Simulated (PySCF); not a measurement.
# CH2FNOSi (SMILES O=C=N[SiH2]F): r2SCAN/pcseg-1

What is the vertical ionisation energy of CH2FNOSi at r2SCAN/pcseg-1? Input form: a Python script.

The results are computed with PySCF 2.14.0.

### 1 The structure to begin with

CH2FNOSi: 7 atoms, total charge 0, spin state singlet. As SMILES, `O=C=N[SiH2]F`. The shape is that of a PBE0-D4/def2-TZVP optimisation. This is one conformer, not always the lowest.

Bond lengths: O1–C2 1.162 Å, C2–N3 1.195 Å, N3–Si4 1.694 Å, Si4–F5 1.591 Å, Si4–H6 1.475 Å, Si4–H7 1.475 Å. Angles: O1–C2–N3 178.4°, C2–N3–Si4 166.0°, N3–Si4–F5 109.2°, N3–Si4–H6 109.0°, N3–Si4–H7 109.0°, F5–Si4–H6 108.2°, F5–Si4–H7 108.2°, H6–Si4–H7 113.2°.

### 2 The energy at r2SCAN/pcseg-1

The input, start.xyz:

```xyz
7

O     -0.573800    -2.908000    -0.552000
C     -0.306900    -1.816900    -0.256100
N     -0.019000    -0.706200     0.076100
Si     0.212100     0.968300     0.188900
F     -0.420200     1.671000    -1.091000
H     -0.490300     1.470300     1.384800
H      1.659300     1.253600     0.203700
```

The input, run.py:

```python
# O=C=N[SiH2]F
from pyscf import gto, dft

mol = gto.M(
    atom='start.xyz',
    basis='pcseg-1',
    spin=0,
    max_memory=1860,
    verbose=3,
    charge=0,
)

myscf = dft.RKS(mol, xc='r2scan')
myscf.conv_tol = 1e-10
myscf.grids.level = 4
myscf.kernel()
if not myscf.converged:
    myscf = myscf.newton().run(myscf.mo_coeff, myscf.mo_occ)

e_tot = myscf.e_tot
print('Final energy', e_tot)
```

The run is started by

```console
OMP_NUM_THREADS=1 python run.py
```

Standard output:

```text
converged SCF energy = -558.494770872903
Final energy -558.4947708729027
```

Wall time 23 s (1 thread of Arm Neoverse V2, shared host); peak memory 0.46 GiB.

### 3 The doublet cation at the same level

The input, job.py:

```python
from pyscf import gto, dft

system = gto.M(
    atom=[
    ('O', (-0.573800, -2.908000, -0.552000)),
    ('C', (-0.306900, -1.816900, -0.256100)),
    ('N', (-0.019000, -0.706200, 0.076100)),
    ('Si', (0.212100, 0.968300, 0.188900)),
    ('F', (-0.420200, 1.671000, -1.091000)),
    ('H', (-0.490300, 1.470300, 1.384800)),
    ('H', (1.659300, 1.253600, 0.203700)),
],
    charge=1,
    verbose=3,
    max_memory=1860,
    basis='pcseg-1',
    spin=1,
)

mf = dft.UKS(system, xc='r2scan')
mf.grids.level = 4
mf.conv_tol = 1e-10
mf.kernel()
if not mf.converged:
    mf = mf.newton().run(mf.mo_coeff, mf.mo_occ)

e_final = mf.e_tot
print('E = %.10f Eh' % e_final)
```

The run is started by

```console
OMP_NUM_THREADS=1 python job.py
```

Standard output:

```text
WARN: HOMO -0.501793292978814 >= LUMO -0.501491962352778

converged SCF energy = -558.088744916984  <S^2> = 0.76202174  2S+1 = 2.0119858
E = -558.0887449170 Eh
```

Wall time 63 s (1 thread of Arm Neoverse V2, shared host); peak memory 0.48 GiB.

### 4 Summary of results

At r2SCAN/pcseg-1:

```
                                          quantity          value
                    singlet CH2FNOSi: total energy  -558.49477 Eh
                   singlet CH2FNOSi: dipole moment         1.81 D
                     singlet CH2FNOSi: HOMO energy       -7.97 eV
                     singlet CH2FNOSi: LUMO energy       -0.77 eV
                   singlet CH2FNOSi: HOMO–LUMO gap        7.20 eV
                      doublet cation: total energy  -558.08874 Eh
doublet cation: HOMO energy (highest over α and β)      -15.15 eV
 doublet cation: LUMO energy (lowest over α and β)      -14.06 eV
                              doublet cation: ⟨S²⟩          0.762
vertical ionisation energy (to the doublet cation)      11.049 eV
```

What this shows: The vertical ionisation energy comes to 11.05 eV (255 kcal/mol). The negative HOMO energy of the first species, 7.97 eV, lies 3.08 eV below that difference. Mulliken charges (singlet CH2FNOSi) run from -0.57 on N3 to +0.95 on Si4. Mulliken charges (doublet cation) run from -0.41 on N3 to +0.97 on Si4.
